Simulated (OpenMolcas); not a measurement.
**Re⁴⁺ with 4 ligands (chloride): CASSCF and CASPT2 levels and susceptibility**

Which state of Re⁴⁺ lies lowest among these ligands, how large is the field, and what χT follows?

Method: state-averaged CASSCF and CASPT2, spin-orbit coupling by RASSI with atomic mean-field integrals. Code: OpenMolcas 26.06.

## 1. The atom as given

* Species: Re⁴⁺ (rhenium, Z = 75, 71 electrons)
* Basis: ANO-RCC-VDZP [7s6p4d2f1g], 140 functions with the ligands
* Scalar Hamiltonian: DKH2, point nucleus
* Inactive shells: 1s 2s 2p 3s 3p 3d 4s 4p 4d 4f 5s 5p of the metal, and all ligand shells
* Active space: 3 electrons in 5 orbitals (5d)
* Some configurations of this space: 5d3
* Orbitals: optimised for each spin and parity, averaged over all roots

The outer shells:

5d3
```
5d [↑ ][↑ ][↑ ][  ][  ]
```

Re⁴⁺ is taken with 4 ligands (chloride) in tetrahedron coordination (Td) at 2.16 Å. Ligand basis ANO-RCC-VDZP. The distances are assumed, not relaxed.

```xyz
5

Re    0.0000    0.0000    0.0000
Cl    1.2471    1.2471    1.2471
Cl    1.2471   -1.2471   -1.2471
Cl   -1.2471    1.2471   -1.2471
Cl   -1.2471   -1.2471    1.2471
```

Each step is its own input file, run in one work folder so that later steps find the files of earlier ones. Labels, J, g values, rates, χT and fits are worked out afterwards by a script from the matrices that RASSI stores.

## 2. One- and two-electron integrals

The input, a.inp:

```
&GATEWAY
Coord
5

Re 0.0 0.0 0.0
Cl 1.247077 1.247077 1.247077
Cl 1.247077 -1.247077 -1.247077
Cl -1.247077 1.247077 -1.247077
Cl -1.247077 -1.247077 1.247077
Basis=Re.ANO-RCC-VDZP,Cl.ANO-RCC-VDZP
Group=NoSym
NoMove
AngMom=0.0 0.0 0.0
AMFI
RICD
&SEWARD
```

Command:

```
OMP_NUM_THREADS=1 MOLCAS_MEM=2457 MOLCAS_PROJECT=a pymolcas a.inp > a.log
```

The log of the run:

```text
Basis set label: RE.ANO-RCC...7S6P4D2F1G.

      Electronic valence basis set:
      ------------------
      Associated Effective Charge  75.000000 au
      Associated Actual Charge     75.000000 au
      Nuclear Model: Point charge

      Shell  nPrim  nBasis  Cartesian Spherical Contaminant
         s      24       7        X
         p      21       6        X
         d      15       4                 X
         f      11       2                 X
         g       4       1                 X
                  Relativistic Douglas-Kroll-Hess integrals:
                    - DKH order of Hamiltonian: 2
                    - DKH order of Properties : 0
                  Atomic mean-field integrals
```

## 3. CASSCF: quartets, 10 roots

The input, a.inp:

```
&RASSCF
FileOrb=start.orb
Symmetry=1
Spin=4
nActEl=3 0 0
Inactive=70
Ras2=5
CIRoot=10 10 1
SDav=10
CIMx=300
Iter=150 100
PrWF=0.3
OrbListing=Nothing
MaxOrb=0
LevShft=1.0
>>> COPY $Project.JobIph JOB001
```

Command:

```
OMP_NUM_THREADS=1 MOLCAS_MEM=2457 MOLCAS_PROJECT=a pymolcas a.inp > a.log
```

start.orb holds start orbitals that the driver prepared beforehand, or those of the step before.

The log of the run, shortened:

```text
[...]
      Number of active orbitals                  5
[...]
      Spin quantum number                      1.5
[...]
      Active orbitals                            5
[...]
      Number of CSFs                            10
      Number of root(s) required                10
[...]
      Convergence after 16 iterations
[...]
      Natural orbitals and occupation numbers for root  1
      sym 1:   0.001973   0.998027   1.000000   0.001973   0.998027
      Natural orbitals and occupation numbers for root  2
      sym 1:   1.000000   0.006261   0.006261   0.993739   0.993739
      Natural orbitals and occupation numbers for root  3
      sym 1:   0.998379   0.001621   1.000000   0.001621   0.998379
::    RASSCF root number  1 Total energy: -18520.39521506
::    RASSCF root number  2 Total energy: -18520.39521506
::    RASSCF root number  3 Total energy: -18520.39521506
[...]
::    RASSCF root number  7 Total energy: -18520.31220490
::    RASSCF root number  8 Total energy: -18520.31220490
::    RASSCF root number  9 Total energy: -18520.31220490
::    RASSCF root number 10 Total energy: -18520.27805423
```

## 4. Reference wave functions, doublets, 40 roots

The input, a.inp:

```
&RASSCF
FileOrb=start.orb
Symmetry=1
Spin=2
nActEl=3 0 0
Inactive=70
Ras2=5
CIRoot=40 40 1
SDav=40
CIMx=300
Iter=150 100
PrWF=0.3
OrbListing=Nothing
MaxOrb=0
LevShft=1.0
>>> COPY $Project.JobIph JOB002
```

The log of the run, shortened:

```text
[...]
      Number of active orbitals                  5
[...]
      Spin quantum number                      0.5
[...]
      Active orbitals                            5
[...]
      Number of CSFs                            40
      Number of root(s) required                40
[...]
      Convergence after 12 iterations
[...]
      Natural orbitals and occupation numbers for root  1
      sym 1:   1.950147   0.023144   0.997253   0.004207   0.025249
      Natural orbitals and occupation numbers for root  2
      sym 1:   0.997253   0.011922   1.950147   0.030860   0.009818
      Natural orbitals and occupation numbers for root  3
      sym 1:   0.171247   0.996224   0.996602   0.143638   0.692289
::    RASSCF root number  1 Total energy: -18520.40176661
::    RASSCF root number  2 Total energy: -18520.40176661
::    RASSCF root number  3 Total energy: -18520.35596813
[...]
::    RASSCF root number 27 Total energy: -18520.27315363
::    RASSCF root number 28 Total energy: -18520.27142612
::    RASSCF root number 29 Total energy: -18520.27142612
::    RASSCF root number 30 Total energy: -18520.27142612
```

## 5. RASSI: spin-orbit coupling between the states

The input, a.inp:

```
&RASSI
NrOfJobIphs=2 10 40
1 2 3 4 5 6 7 8 9 10
1 2 3 4 5 6 7 8 9 10 11 12 13 14 15 16 17 18 19 20 21 22 23 24 25 26 27
28 29 30 31 32 33 34 35 36 37 38 39 40
IphNames
JOB001
JOB002
EJob
SpinOrbit
DIPRint=1.0
SOCoupling=1000.0
Subsets=2
Property=9
'ANGMOM' 1 'ANGMOM' 2 'ANGMOM' 3 'MLTPL  1' 1 'MLTPL  1' 2 'MLTPL  1' 3
'AMFI' 1 'AMFI' 2 'AMFI' 3
SOProperty=3
'ANGMOM' 1 'ANGMOM' 2 'ANGMOM' 3
```

Command:

```
OMP_NUM_THREADS=1 MOLCAS_MEM=2457 MOLCAS_PROJECT=a pymolcas a.inp > a.log
```

The log of the run:

```text
SPIN-FREE ENERGIES:
  (Shifted by EMIN (a.u.) =     -18520.4017666096)

 SF State       Relative EMIN(au)   Rel lowest level(eV)    D:o, cm**(-1)

    11             0.0000000000        0.0000000000              0.0000
    12             0.0000000000        0.0000000000              0.0000
     3             0.0065515525        0.1782768243           1437.8996
     1             0.0065515525        0.1782768243           1437.8996
     2             0.0065515525        0.1782768243           1437.8996
    13             0.0457984763        1.2462400284          10051.6037
    14             0.0457984763        1.2462400284          10051.6037
    15             0.0457984763        1.2462400284          10051.6037
    16             0.0529060670        1.4396474246          11611.5396
    17             0.0529060670        1.4396474246          11611.5396
    18             0.0529060670        1.4396474246          11611.5396
     5             0.0618465949        1.6829315817          13573.7586
     6             0.0618465949        1.6829315817          13573.7586
     4             0.0618465949        1.6829315817          13573.7586
    19             0.0649060708        1.7661841629          14245.2360
    20             0.0649060708        1.7661841629          14245.2360
    21             0.0649060708        1.7661841629          14245.2360
     7             0.0895617085        2.4370982440          19656.5230
     8             0.0895617085        2.4370982440          19656.5230
     9             0.0895617085        2.4370982440          19656.5230
    22             0.0908951535        2.4733831310          19949.1803
    23             0.0920631452        2.5051658029          20205.5249
    24             0.0920631452        2.5051658029          20205.5249
    25             0.0920631452        2.5051658029          20205.5249
    26             0.1035415951        2.8175103373          22724.7534
    27             0.1035415951        2.8175103373          22724.7534
    28             0.1086091009        2.9554041944          23836.9424
    29             0.1086091009        2.9554041944          23836.9424
    30             0.1086091009        2.9554041944          23836.9424
    31             0.1180472434        3.2122291365          25908.3752
    32             0.1180472434        3.2122291365          25908.3752
    33             0.1180472434        3.2122291365          25908.3752
    10             0.1237123787        3.3663853191          27151.7287
    34             0.1277030653        3.4749774347          28027.5832
    35             0.1277030653        3.4749774347          28027.5832
    36             0.1277030653        3.4749774347          28027.5832
    37             0.1286129771        3.4997373952          28227.2857
    38             0.1303404923        3.5467454786          28606.4315
    39             0.1303404923        3.5467454786          28606.4315
    40             0.1303404923        3.5467454786          28606.4315
Eigenvalues of complex Hamiltonian:
   -----------------------------------
  (Shifted by EMIN (a.u.) =     -18520.4017666096)

 SO State       Relative EMIN(au)   Rel lowest level(eV)    D:o, cm**(-1)

     1            -0.0187992432        0.0000000000              0.0000
     2            -0.0187992432        0.0000000000              0.0000
     3            -0.0187992431        0.0000000030              0.0000
     4            -0.0187992431        0.0000000030              0.0000
     5            -0.0000194008        0.5110255447           4121.6990
     6            -0.0000194008        0.5110255447           4121.6990
     7             0.0050026197        0.6476816853           5223.9051
     8             0.0050026197        0.6476816853           5223.9051
     9             0.0050026198        0.6476816875           5223.9051
    10             0.0050026198        0.6476816875           5223.9051
    11             0.0095528894        0.7715008304           6222.5738
    12             0.0095528894        0.7715008304           6222.5738
    13             0.0104966485        0.7971818236           6429.7050
    14             0.0104966485        0.7971818236           6429.7050
    15             0.0104966486        0.7971818268           6429.7050
    16             0.0104966486        0.7971818268           6429.7050
    17             0.0384732178        1.5584630565          12569.8523
    18             0.0384732178        1.5584630565          12569.8523
    19             0.0400348141        1.6009562585          12912.5830
    20             0.0400348141        1.6009562585          12912.5830
    21             0.0400348143        1.6009562618          12912.5831
    22             0.0400348143        1.6009562618          12912.5831
    23             0.0419015482        1.6517526793          13322.2838
    24             0.0419015482        1.6517526793          13322.2838
    25             0.0419015483        1.6517526821          13322.2838
    26             0.0419015483        1.6517526821          13322.2838
    27             0.0425575329        1.6696029323          13466.2558
    28             0.0425575329        1.6696029323          13466.2558
    29             0.0546237276        1.9979408179          16114.4795
    30             0.0546237276        1.9979408179          16114.4795
    31             0.0560334970        2.0363025977          16423.8881
    32             0.0560334970        2.0363025977          16423.8881
    33             0.0560334970        2.0363025966          16423.8881
    34             0.0560334970        2.0363025966          16423.8881
    35             0.0658451675        2.3032917539          18577.3008
    36             0.0658451675        2.3032917539          18577.3008
    37             0.0662217688        2.3135395956          18659.9553
    38             0.0662217688        2.3135395956          18659.9553
    39             0.0662217688        2.3135395951          18659.9553
    40             0.0662217688        2.3135395951          18659.9553
    41             0.0671134312        2.3378029673          18855.6525
Weights of the five most important spin-orbit-free states for each spin-orbit state.

 SO State  Total energy (au)           Spin-free states, spin, and weights
 -------------------------------------------------------------------------------------------------------
    1        -0.018799      11 0.5  0.3031    2 1.5  0.1933   12 0.5  0.1807    3 1.5  0.1691    1 1.5  0.0825
    2        -0.018799      11 0.5  0.3031    2 1.5  0.1933   12 0.5  0.1807    3 1.5  0.1691    1 1.5  0.0825
    3        -0.018799      12 0.5  0.3031    1 1.5  0.2141   11 0.5  0.1807    3 1.5  0.1275    2 1.5  0.1033
    4        -0.018799      12 0.5  0.3031    1 1.5  0.2141   11 0.5  0.1807    3 1.5  0.1275    2 1.5  0.1033
    5        -0.000019       2 1.5  0.3251    1 1.5  0.3251    3 1.5  0.3251    4 1.5  0.0037    5 1.5  0.0037
    6        -0.000019       2 1.5  0.3251    1 1.5  0.3251    3 1.5  0.3251    4 1.5  0.0037    5 1.5  0.0037
    7         0.005003       3 1.5  0.3817    2 1.5  0.3220    1 1.5  0.2192   11 0.5  0.0180   12 0.5  0.0117
    8         0.005003       3 1.5  0.3823    2 1.5  0.3204    1 1.5  0.2203   11 0.5  0.0181   12 0.5  0.0116
    9         0.005003       1 1.5  0.3951    2 1.5  0.2943    3 1.5  0.2335   12 0.5  0.0181   11 0.5  0.0116
   10         0.005003       1 1.5  0.3960    2 1.5  0.2939    3 1.5  0.2330   12 0.5  0.0181   11 0.5  0.0116
   11         0.009553       1 1.5  0.3146    3 1.5  0.3146    2 1.5  0.3146   22 0.5  0.0261    7 1.5  0.0036
   12         0.009553       1 1.5  0.3146    3 1.5  0.3146    2 1.5  0.3146   22 0.5  0.0261    7 1.5  0.0036
```

These steps: 56 s of run time, 1 thread of Arm Neoverse V2, shared host.

States without spin-orbit coupling:

| state | degeneracy | E (cm-1) |
| --- | --- | --- |
| 2E | 2 | 0 |
| 4T1 | 3 | 1438 |
| doublet | 3 | 10052 |
| doublet | 3 | 11612 |
| 4T2 | 3 | 13574 |
| doublet | 3 | 14245 |
| 4T1 | 3 | 19657 |
| doublet | 1 | 19949 |
| doublet | 3 | 20206 |
| 2E | 2 | 22725 |
| doublet | 3 | 23837 |
| doublet | 3 | 25908 |
| 4A2 | 1 | 27152 |
| doublet | 3 | 28028 |
| doublet | 1 | 28227 |
| doublet | 3 | 28606 |
| 2E | 2 | 33810 |
| doublet | 3 | 36356 |
| 2E | 2 | 42592 |
| doublet | 3 | 46564 |

With spin-orbit coupling:

```
E (cm-1)  Degeneracy  Label  2S+1               g
     0.0           4     Γ8     2                
    4122           2            4  1.95 1.95 1.95
    5224           4     Γ8     4                
    6223           2            4  3.11 3.11 3.11
    6430           4     Γ8     4                
   12570           2            2  0.32 0.32 0.32
   12913           4     Γ8     2                
   13322           4     Γ8     2                
   13466           2            2  0.91 0.91 0.91
   16114           2            2  0.02 0.02 0.02
   16424           4     Γ8     2                
   18577           2            4  2.60 2.60 2.60
   18660           4     Γ8     4                
   18856           2            4  1.42 1.42 1.42
   19965           4     Γ8     4                
   22443           2            4  1.57 1.57 1.57
   22817           4     Γ8     2                
   23333           2            4  2.83 2.83 2.83
   24537           2            2  1.56 1.56 1.56
   24673           4     Γ8     4                
   25320           4     Γ8     4                
   25992           2            2  1.76 1.76 1.76
   27185           4     Γ8     2                
   27929           4     Γ8     2
```

Principal g values are given for doublets only; a zero marks a field direction without first-order Zeeman splitting.

Powder χT (cm³ K/mol): 0.39 at 2 K, 0.39 at 5 K, 0.39 at 10 K, 0.39 at 20 K, 0.39 at 50 K, 0.40 at 100 K, 0.41 at 150 K, 0.41 at 200 K, 0.42 at 250 K, 0.43 at 300 K.

A ligand-field fit to the states below 45000 cm-1 gives 10Dq = -12308 cm-1, B = 470 cm-1 and C = 2121 cm-1 (C/B = 4.52), with a deviation of 652 cm-1.

The orbitals of the open shell are 61 to 76 % metal; the Mulliken charge of the metal is +1.02 e.

(Part 1 of 2 ends here.)
